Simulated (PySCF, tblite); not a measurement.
# C4H6BrN: geometry, infrared bands, NMR shifts and spin-spin couplings

Aim: predict the infrared bands, NMR shifts and spin-spin couplings of C4H6BrN (`C=C(Br)/C=N\C`).

The runs use tblite 0.8.0 and PySCF 2.14.0, with density-fitted response routines of our own; the level of theory stands in each step. All values are computed, except where a source is named. Atoms are numbered from 0 throughout.

### Step 1. The starting structure

12 atoms, charge 0, multiplicity 1; geometry from: force field or distance geometry start.

Bonds of the start (Å): C0–C1 1.34, C1–Br2 1.88, C1–C3 1.49, C3–N4 1.28, N4–C5 1.46, C0–H6 1.09, C0–H7 1.08, C3–H8 1.10, C5–H9 1.09, C5–H10 1.09, C5–H11 1.10.

### Step 2. Relaxing the molecule with GFN2-xTB

What the job is given:

```
{"job": {"kind": "relax", "xc": "GFN2-xTB", "basis": "xTB"}, "charge": 0, "multiplicity": 1}
C      1.654200    -0.266400     0.182100
C      0.719100     0.204800     1.025800
Br     0.866900    -0.015100     2.883300
C     -0.407300     1.039200     0.525400
N     -1.265500     0.812300    -0.390900
C     -1.269800    -0.462500    -1.098200
H      1.583000    -0.070300    -0.887100
H      2.505900    -0.830300     0.535900
H     -0.506000     1.987600     1.073600
H     -2.269400    -0.642000    -1.498400
H     -0.569900    -0.447000    -1.939600
H     -1.039800    -1.311100    -0.437800
```

The run is started by

```
$ OMP_NUM_THREADS=1 python probes_run.py task.json out
```

This one command runs all jobs of the session in turn.

Output:

```text
step      E/eV     max force
  0    -505.13951    1.809
  1    -505.19141    0.844
  2    -505.21366    0.301
  3    -505.21825    0.258
  4    -505.22479    0.263
  5    -505.22968    0.214
  6    -505.23233    0.107
  7    -505.23340    0.095
  8    -505.23467    0.114
  9    -505.23606    0.120
 10    -505.23743    0.128
 11    -505.23868    0.102
 12    -505.23988    0.090
 13    -505.24115    0.117
 14    -505.24244    0.114
 15    -505.24365    0.116
 16    -505.24500    0.150
 17    -505.24674    0.158
 18    -505.24882    0.175
 19    -505.25099    0.160
 20    -505.25308    0.127
 21    -505.25518    0.138
 22    -505.25752    0.139
 23    -505.25964    0.105
 24    -505.26110    0.096
 25    -505.26262    0.110
 26    -505.26466    0.133
 27    -505.26672    0.160
 28    -505.26929    0.143
 29    -505.27207    0.117
 30    -505.27501    0.108
 31    -505.27666    0.099
 32    -505.27825    0.082
 33    -505.27923    0.067
 34    -505.27970    0.059
 35    -505.27986    0.056
 36    -505.27998    0.026
 37    -505.28007    0.021
 38    -505.28017    0.015
 39    -505.28020    0.014
 40    -505.28023    0.011
 41    -505.28025    0.011
 42    -505.28027    0.012
 43    -505.28029    0.014
 44    -505.28032    0.013
 45    -505.28033    0.011
 46    -505.28034    0.011
 47    -505.28036    0.010
```

Hardware: 1 thread of Intel Xeon, shared host.

Relaxation path: (not every step is listed)

```tsv
step	energy from step 0 (eV)	largest force (eV/Å)
0	0.0000	1.8085
1	-0.0519	0.8443
2	-0.0742	0.3007
3	-0.0787	0.2585
4	-0.0853	0.2631
5	-0.0902	0.2136
6	-0.0928	0.1071
7	-0.0939	0.0946
8	-0.0952	0.1144
11	-0.0992	0.1024
14	-0.1029	0.1137
17	-0.1072	0.1581
20	-0.1136	0.1274
23	-0.1201	0.1048
26	-0.1252	0.1326
29	-0.1326	0.1170
32	-0.1387	0.0823
35	-0.1404	0.0556
38	-0.1407	0.0150
41	-0.1407	0.0108
42	-0.1408	0.0117
43	-0.1408	0.0139
44	-0.1408	0.0127
45	-0.1408	0.0108
46	-0.1408	0.0114
47	-0.1409	0.0099
```

Distances of close pairs at the start and the end, largest changes first:

```tsv
bond	before (Å)	after (Å)	change (Å)
C1–Br2	1.876	1.923	+0.047
N4–C5	1.458	1.426	-0.031
C3–N4	1.276	1.256	-0.020
C0–C1	1.345	1.325	-0.020
C1–C3	1.488	1.471	-0.018
C3–H8	1.100	1.087	-0.013
C0–H6	1.089	1.077	-0.013
C0–H7	1.081	1.077	-0.004
```

The final coordinates are the input of the step that follows.

### Step 3. Harmonic vibrations with GFN2-xTB

What the job is given:

```
{"job": {"kind": "ir", "xc": "GFN2-xTB", "basis": "xTB"}, "charge": 0, "multiplicity": 1}
C      1.634555    -0.369864     0.241959
C      0.736393     0.242448     0.999650
Br     0.902930     0.193959     2.914806
C     -0.422647     1.025590     0.544799
N     -1.251959     0.765180    -0.361717
C     -1.246088    -0.424746    -1.148437
H      1.580163    -0.311725    -0.831910
H      2.468555    -0.907893     0.659265
H     -0.592323     1.946546     1.096540
H     -2.285398    -0.736184    -1.263537
H     -0.869726    -0.175440    -2.142353
H     -0.653255    -1.248556    -0.735090
```

Output:

```text
mode    cm-1     km/mol
  1      54.0      0.75
  2     156.8      2.22
  3     196.2      6.04
  4     225.4      1.28
  5     313.6      1.29
  6     338.5      3.69
  7     442.8     13.70
  8     535.5      2.97
  9     662.9      2.81
 10     724.0     12.09
 11     861.3      5.59
 12     893.9     19.65
 13     922.7      6.64
 14    1015.7     58.81
 15    1083.4     19.28
 16    1091.9      6.86
 17    1136.7     11.43
 18    1324.7     11.54
 19    1380.1      2.26
 20    1386.0      8.67
 21    1457.1      2.75
 22    1471.0     12.91
 23    1650.7     43.74
 24    1720.6     28.99
 25    2918.5     44.21
 26    2978.2     10.02
 27    3000.7      6.34
 28    3002.1     26.93
 29    3105.7      1.18
 30    3135.2     13.34
```

The strongest bands and the atoms that carry them (share of the mass-weighted mode):

```tsv
cm⁻¹	km/mol	atoms
443	13.7	N4 26 %, C1 23 %, Br2 11 %, C3 11 %
894	19.6	H7 34 %, H6 29 %, C0 19 %
1016	58.8	C5 34 %, N4 18 %, H10 11 %
1083	19.3	C1 27 %, H6 17 %, H10 10 %, C0 10 %
1651	43.7	C1 51 %, C0 42 %
1721	29.0	C3 49 %, N4 47 %
2918	44.2	H11 93 %
3002	26.9	H8 72 %, H9 16 %
```

### Step 4. Shielding tensors: PBE0/pcSseg-1

Settings changed since step 3:

```diff
@@ -1,2 +1,2 @@
-{"job": {"kind": "ir", "xc": "GFN2-xTB", "basis": "xTB"}, "charge": 0, "multiplicity": 1}
+{"job": {"kind": "nmr", "xc": "PBE0", "basis": "pcSseg-1"}, "charge": 0, "multiplicity": 1}
 C      1.634555    -0.369864     0.241959
```

Level: GIAO PBE0/pcSseg-1 NMR shielding, non-relativistic, gas phase.

Output:

```text
coarse grid: 48008 points
cycle   1  E = -2783.9950125174  dE = -4.733e-01  |g| = 7.641e-01  |ddm| = 3.292e+00
cycle   2  E = -2783.9476403439  dE =  4.737e-02  |g| = 6.845e-01  |ddm| = 9.503e-01
cycle   3  E = -2784.0039463894  dE = -5.631e-02  |g| = 3.717e-01  |ddm| = 8.958e-01
cycle   4  E = -2784.0354720554  dE = -3.153e-02  |g| = 5.950e-02  |ddm| = 3.284e-01
cycle   5  E = -2784.0359815815  dE = -5.095e-04  |g| = 1.540e-02  |ddm| = 5.929e-02
cycle   6  E = -2784.0360432383  dE = -6.166e-05  |g| = 4.748e-03  |ddm| = 2.197e-02
cycle   7  E = -2784.0360487775  dE = -5.539e-06  |g| = 1.575e-03  |ddm| = 5.989e-03
final grid: 101136 points
cycle   8  E = -2784.0360662321  dE =  9.395e-07  |g| = 2.540e-03  |ddm| = 4.073e-03
cycle   9  E = -2784.0360630467  dE =  3.185e-06  |g| = 4.384e-03  |ddm| = 6.238e-03
cycle  10  E = -2784.0360678329  dE = -4.786e-06  |g| = 2.809e-04  |ddm| = 3.840e-03
cycle  11  E = -2784.0360678520  dE = -1.910e-08  |g| = 4.995e-05  |ddm| = 3.124e-04
cycle  12  E = -2784.0360678524  dE = -4.293e-10  |g| = 1.805e-05  |ddm| = 4.948e-05
converged SCF energy = -2784.0360678524

GIAO shielding tensors (ppm)
atom      isotropic    diamagn.    paramagn.     s11        s22        s33       span
  0 C       57.037     253.134    -196.097    -46.132     65.818    151.425    197.557
  1 C       44.595     258.369    -213.774    -54.699     74.743    113.740    168.439
  2 Br    1955.100    3121.537   -1166.437   1423.529   1552.704   2889.066   1465.536
  3 C       26.050     248.587    -222.537    -71.781     49.083    100.849    172.631
  4 N     -119.608     327.148    -446.757   -502.246   -142.345    285.766    788.012
  5 C      143.333     249.317    -105.984    121.144    136.107    172.747     51.603
  6 H       26.108      31.916      -5.808     22.533     25.568     30.222      7.689
  7 H       25.516      29.188      -3.672     21.888     23.869     30.791      8.903
  8 H       23.729      28.866      -5.137     20.186     22.555     28.446      8.260
  9 H       27.655      28.750      -1.095     24.302     26.380     32.283      7.981
 10 H       28.117      29.919      -1.802     25.536     26.236     32.581      7.045
 11 H       28.002      31.782      -3.780     24.419     29.647     29.940      5.521
```

Wall time 33 s (1 thread of Intel Xeon, shared host); peak memory 0.7 GiB.

Shifts follow as δ = σ(reference) − σ, with reference shieldings (ppm) from runs at the same level and on the same kind of geometry: 1H TMS 31.72, 13C TMS 186.9, 15N NH3 267.7, 79Br HBr 2622. The references are single molecules in the gas phase, so shifts against H2O, NH3, PH3, H3PO4 or CFCl3 are not on the usual liquid scales and can be off by tens of ppm. Atoms listed in one row are averaged.

```tsv
atoms	environment	σ (ppm)	δ (ppm)	δ scaled to CDCl3
C3	C=N carbon	26.1	160.9	155.1
C1	fully substituted alkene carbon	44.6	142.3	122.1
C0	terminal =CH2 carbon	57.0	129.9	124.9
C5	methyl carbon bonded to N	143.3	43.6	40.6
H8	hydrogen on a C=N carbon	23.73	7.99	7.64
H7	hydrogen on a terminal =CH2 carbon	25.52	6.20	5.95
H6	hydrogen on a terminal =CH2 carbon	26.11	5.61	5.39
H9, H10, H11	hydrogen on a methyl carbon bonded to N	27.92	3.79	3.68
Br2	bromine bonded to C	1955	667	–
N4	imine nitrogen	-119.6	387.3	–
```

The scaled column applies a straight-line fit of computed shieldings to shifts measured in CDCl3, with any fitted terms for Cl, Br or S neighbours (root-mean-square error 0.16 ppm for H, 1.9 ppm for C).

Charges from the same density, by scheme (e):

```tsv
atoms	Mulliken	IAO	Hirshfeld	ESP fit
C0	-0.01	-0.30	-0.09	-0.34
C1	-0.35	-0.08	0.01	-0.14
Br2	-0.09	-0.01	-0.02	-0.05
C3	0.22	0.00	0.02	0.50
N4	-0.41	-0.24	-0.14	-0.55
C5	-0.12	-0.32	-0.07	0.07
```

Mayer bond orders: C0–C1 1.88, C1–Br2 1.04, C1–C3 0.94, C3–N4 1.97, N4–C5 0.98.

The fields below are evaluated on a grid from the run's orbitals.

Frontier orbitals at PBE0/pcSseg-1, with the share of their density that lies nearest to each atom:

```tsv
orbital	energy (eV)	lies on
HOMO	-7.26	N4 59 %; H8, H11 about 7 % each; C1, C5 about 6 % each
LUMO	-1.46	N4 22 %; C0, C1 about 19 % each; C3 15 %
```

ELF in a plane through or near 4 of the atoms.

Values, 10 rows by 14 columns:
```
0.00 0.00 0.00 0.00 0.00 0.00 0.00 0.00 0.00 0.00 0.00 0.00 0.00 0.00
0.00 0.00 0.00 0.00 0.00 0.00 0.00 0.00 0.00 0.00 0.00 0.00 0.00 0.00
0.00 0.00 0.00 0.29 0.62 0.06 0.15 0.05 0.00 0.00 0.00 0.00 0.00 0.00
0.00 0.00 0.03 0.96 0.99 0.64 0.94 0.47 0.04 0.33 0.63 0.03 0.00 0.00
0.00 0.00 0.00 0.07 0.58 0.42 0.56 0.05 0.40 0.92 0.94 0.09 0.00 0.00
0.00 0.08 0.44 0.29 0.45 0.19 0.67 0.24 0.76 0.58 0.42 0.14 0.01 0.00
0.00 0.22 0.75 0.79 0.46 0.31 0.39 0.24 0.23 0.89 0.12 0.00 0.00 0.00
0.00 0.03 0.53 0.71 0.43 0.18 0.97 0.57 0.41 0.80 0.24 0.00 0.00 0.00
0.00 0.00 0.01 0.06 0.02 0.01 0.40 0.05 0.00 0.00 0.00 0.00 0.00 0.00
0.00 0.00 0.00 0.00 0.00 0.00 0.00 0.00 0.00 0.00 0.00 0.00 0.00 0.00
```
The map spans 10.5 Å across and 9.5 Å up, centred on the molecule. Atoms in the plane (x, y in Å): C0 (-1.3, 1.0), C1 (-1.2, -0.3), C3 (-0.2, -1.2), N4 (1.1, -1.0).

On the surface of density 0.002 e/bohr³ the electrostatic potential runs from -1.52 V near N4 to 1.24 V near H6.

### Step 5. Spin-spin couplings: B3LYP/pcSseg-1+pcJ-1

Settings changed since step 4:

```diff
@@ -1,2 +1,2 @@
-{"job": {"kind": "nmr", "xc": "PBE0", "basis": "pcSseg-1"}, "charge": 0, "multiplicity": 1}
+{"job": {"kind": "j", "xc": "B3LYP", "basis": "pcJ-1"}, "charge": 0, "multiplicity": 1}
 C      1.634555    -0.369864     0.241959
```

With the program's defaults for keys left out, this is: B3LYP/pcJ-1 Br:pcSseg-1 indirect spin-spin coupling, non-relativistic, gas phase.

Output:

```text
coarse grid: 48008 points
cycle   1  E = -2784.6113795144  dE = -5.299e-01  |g| = 8.239e-01  |ddm| = 3.096e+00
cycle   2  E = -2784.5399065096  dE =  7.147e-02  |g| = 7.992e-01  |ddm| = 1.101e+00
cycle   3  E = -2784.6181545566  dE = -7.825e-02  |g| = 4.363e-01  |ddm| = 1.025e+00
cycle   4  E = -2784.6602091986  dE = -4.205e-02  |g| = 7.881e-02  |ddm| = 3.635e-01
cycle   5  E = -2784.6611995119  dE = -9.903e-04  |g| = 2.251e-02  |ddm| = 8.225e-02
cycle   6  E = -2784.6613377657  dE = -1.383e-04  |g| = 6.152e-03  |ddm| = 3.108e-02
cycle   7  E = -2784.6613472244  dE = -9.459e-06  |g| = 2.165e-03  |ddm| = 7.518e-03
final grid: 101136 points
cycle   8  E = -2784.6613184497  dE =  2.446e-06  |g| = 3.824e-03  |ddm| = 5.432e-03
cycle   9  E = -2784.6613089042  dE =  9.546e-06  |g| = 7.278e-03  |ddm| = 9.436e-03
cycle  10  E = -2784.6613220968  dE = -1.319e-05  |g| = 4.212e-04  |ddm| = 6.035e-03
cycle  11  E = -2784.6613221406  dE = -4.378e-08  |g| = 6.081e-05  |ddm| = 4.377e-04
cycle  12  E = -2784.6613221411  dE = -4.529e-10  |g| = 2.772e-05  |ddm| = 5.875e-05
converged SCF energy = -2784.6613221411

Indirect spin-spin couplings (Hz)
  i      j    bonds     total        FC       PSO       DSO        SD
  0 C    1 C    1     83.207    92.183    -9.264     0.288         -
  0 C    3 C    2      1.586     1.486     0.095     0.005         -
  0 C    4 N    3     -1.739    -1.535    -0.148     0.010    -0.066
  0 C    5 C    4     -0.248    -0.288     0.007     0.034         -
  0 C    6 H    1    168.379   167.371     0.225     0.783         -
  0 C    7 H    1    172.909   171.893     0.215     0.801         -
  0 C    8 H    3      5.998     5.921     0.467    -0.390         -
  0 C    9 H    5      1.075     1.049     0.254    -0.229         -
  0 C   10 H    5      1.546     1.566    -0.079     0.060         -
  0 C   11 H    5      1.882     1.785    -0.361     0.457         -
  1 C    3 C    1     51.443    53.506    -2.436     0.373         -
  1 C    4 N    2      3.998     4.537    -0.410    -0.003    -0.127
  1 C    5 C    3      8.817     8.879    -0.115     0.053         -
  1 C    6 H    2     10.119    11.648    -1.376    -0.153         -
  1 C    7 H    2     -6.741    -5.380    -1.208    -0.154         -
  1 C    8 H    2     12.717    12.702    -0.145     0.161         -
  1 C    9 H    4     -0.324    -0.402     0.240    -0.162         -
  1 C   10 H    4     -2.590    -2.652     0.080    -0.018         -
  1 C   11 H    4      0.504     0.223    -0.250     0.532         -
  3 C    4 N    1     -7.739   -13.275     7.892    -0.086    -2.270
  3 C    5 C    2     -5.187    -4.598    -0.527    -0.061         -
  3 C    6 H    3      3.926     3.908    -0.099     0.117         -
  3 C    7 H    3      8.544     8.527     0.404    -0.387         -
  3 C    8 H    1    193.950   193.084    -0.328     1.194         -
  3 C    9 H    3     10.701    10.771     0.421    -0.491         -
  3 C   10 H    3      7.349     7.505     0.177    -0.333         -
  3 C   11 H    3      8.934     9.316    -0.441     0.059         -
  4 N    5 C    1      2.554     1.844     1.240    -0.081    -0.449
  4 N    6 H    4      0.193     0.317    -0.034    -0.030    -0.060
  4 N    7 H    4      0.241     0.133    -0.180     0.146     0.143
  4 N    8 H    2    -13.568   -14.840     1.347     0.134    -0.209
  4 N    9 H    2     -2.224    -2.604     0.356     0.041    -0.017
  4 N   10 H    2      1.629     1.620     0.013     0.051    -0.056
  4 N   11 H    2      0.523     0.398     0.008     0.104     0.012
  5 C    6 H    5      0.819     0.759    -0.247     0.307         -
  5 C    8 H    3     14.954    15.081     0.432    -0.559         -
  5 C    9 H    1    145.618   144.243     0.676     0.699         -
  5 C   10 H    1    139.116   137.578     0.805     0.733         -
  5 C   11 H    1    134.663   133.236     0.621     0.806         -
  6 H    7 H    2     -3.763    -4.365     3.641    -3.038         -
  6 H    8 H    4     -0.791    -0.842     1.345    -1.295         -
  6 H    9 H    6     -0.299    -0.338     0.923    -0.885         -
  6 H   10 H    6     -0.800    -0.981    -1.392     1.573         -
  6 H   11 H    6      0.534     0.260    -1.783     2.056         -
  7 H    8 H    4      0.625     0.743     1.631    -1.750         -
  7 H    9 H    6     -0.541    -0.527     1.118    -1.132         -
  7 H   10 H    6     -0.870    -0.901     0.799    -0.768         -
  7 H   11 H    6      0.719     0.541     0.218    -0.041         -
  8 H    9 H    4     -2.976    -2.973     1.668    -1.672         -
  8 H   10 H    4     -4.982    -4.966     1.692    -1.708         -
  8 H   11 H    4     -0.569    -0.536     1.763    -1.796         -
  9 H   10 H    2    -20.614   -20.693     2.575    -2.496         -
  9 H   11 H    2     -7.509    -7.634     2.610    -2.485         -
 10 H   11 H    2    -14.093   -14.240     2.500    -2.352         -
```

It took 55 s on 1 thread of Intel Xeon, shared host; peak memory 0.97 GiB.

Couplings of 1 Hz or more, nine at most for each number of bonds, with means over like pairs (isotopes 13C, 1H, 15N):

```tsv
pair	bonds	J (Hz)	Fermi contact (Hz)	dihedral (°)
C3–H8	1	193.9	193.1	–
C0–H7	1	172.9	171.9	–
C0–H6	1	168.4	167.4	–
C5–H9	1	139.8	138.4	–
C0–C1	1	83.2	92.2	–
C1–C3	1	51.4	53.5	–
C3–N4	1	-7.7	-13.3	–
N4–C5	1	2.6	1.8	–
H9–H10	2	-14.1	-14.2	–
N4–H8	2	-13.6	-14.8	–
C1–H8	2	12.7	12.7	–
C1–H6	2	10.1	11.6	–
C1–H7	2	-6.7	-5.4	–
C3–C5	2	-5.2	-4.6	–
C1–N4	2	4.0	4.5	–
H6–H7	2	-3.8	-4.4	–
C0–C3	2	1.6	1.5	–
C5–H8	3	15.0	15.1	-177
C3–H9	3	9.0	9.2	–
C1–C5	3	8.8	8.9	2
C3–H7	3	8.5	8.5	179
C0–H8	3	6.0	5.9	-138
C3–H6	3	3.9	3.9	1
C0–N4	3	-1.7	-1.5	44
H8–H9	4	-2.8	-2.8	–
```

The spin-dipole term was solved for some atoms only; pairs without it lack that part.

The response was solved for the nuclei of C, H, N alone, so couplings that need other nuclei can be missing.

Quadrupole couplings from the field gradients of the same density:

```tsv
atom	isotope	eQq/h (MHz)	η
Br2	79Br	578.6	0.07
N4	14N	-5.570	0.39
```

Joined with the shifts from before (PBE0/pcSseg-1, unscaled), the couplings predict the line list below for 400 MHz. Couplings to quadrupolar nuclei are left out.

1H NMR δ 7.99 (q, J = 2.8 Hz, 1H), 6.20 (d, J = 3.8 Hz, 1H), 5.61 (d, J = 3.8 Hz, 1H), 3.79 (d, J = 2.8 Hz, 3H).

### Step 6. Results

| quantity | value |
| --- | --- |
| strongest single infrared mode (GFN2-xTB) | 1016 cm⁻¹, 59 km/mol |
| zero-point energy (GFN2-xTB) | 56.0 kcal/mol |
| 13C shifts against TMS (PBE0/pcSseg-1) | 160.9, 142.3, 129.9, 43.6 ppm |
| 1H shifts against TMS (PBE0/pcSseg-1, means over atoms taken as alike) | 7.99, 6.20, 5.61, 3.79 ppm |
| 79Br shifts against HBr (PBE0/pcSseg-1) | 667 ppm |
| 15N shifts against NH3 (PBE0/pcSseg-1) | 387.3 ppm |
| surface potential, least and greatest | -1.52 V and 1.24 V |
| largest coupling of the table (B3LYP/pcSseg-1+pcJ-1) | 1J(C,H) C3–H8, 193.9 Hz |

In words: Over 47 steps the energy fell by 0.141 eV; of the close pairs, C1–Br2 changed most, 1.876 to 1.923 Å. All 30 modes are real, so the xTB geometry is a minimum. The strongest single mode, at 1016 cm⁻¹, is spread over many atoms; the largest shares are those of C5, N4. GFN2-xTB is a fitted tight-binding method: band positions and strengths are rough. Its intensities can rank the bands wrongly. C1 stands next to heavy halogen, whose spin-orbit shielding this run leaves out, so the computed shift lies too far downfield, most of all for carbon beside Br or I. At PBE0/pcSseg-1: The widest tensor belongs to Br2: span 1466 ppm, with a paramagnetic part of -1166 ppm. At PBE0/pcSseg-1, counted by nearest atom on the grid, the HOMO lies on N4 59 %; H8, H11 about 7 % each, the LUMO on N4 22 %; C0, C1 about 19 % each. In the run at B3LYP/pcSseg-1+pcJ-1, the largest coupling of the table is C3–H8, 193.9 Hz, of which the Fermi-contact term gives 193.1 Hz. Couplings across rotatable bonds belong to this one conformer; where others are populated, the observed values are averages. Spin-orbit coupling is left out, which matters for shieldings and couplings at and beside the heavy atoms.
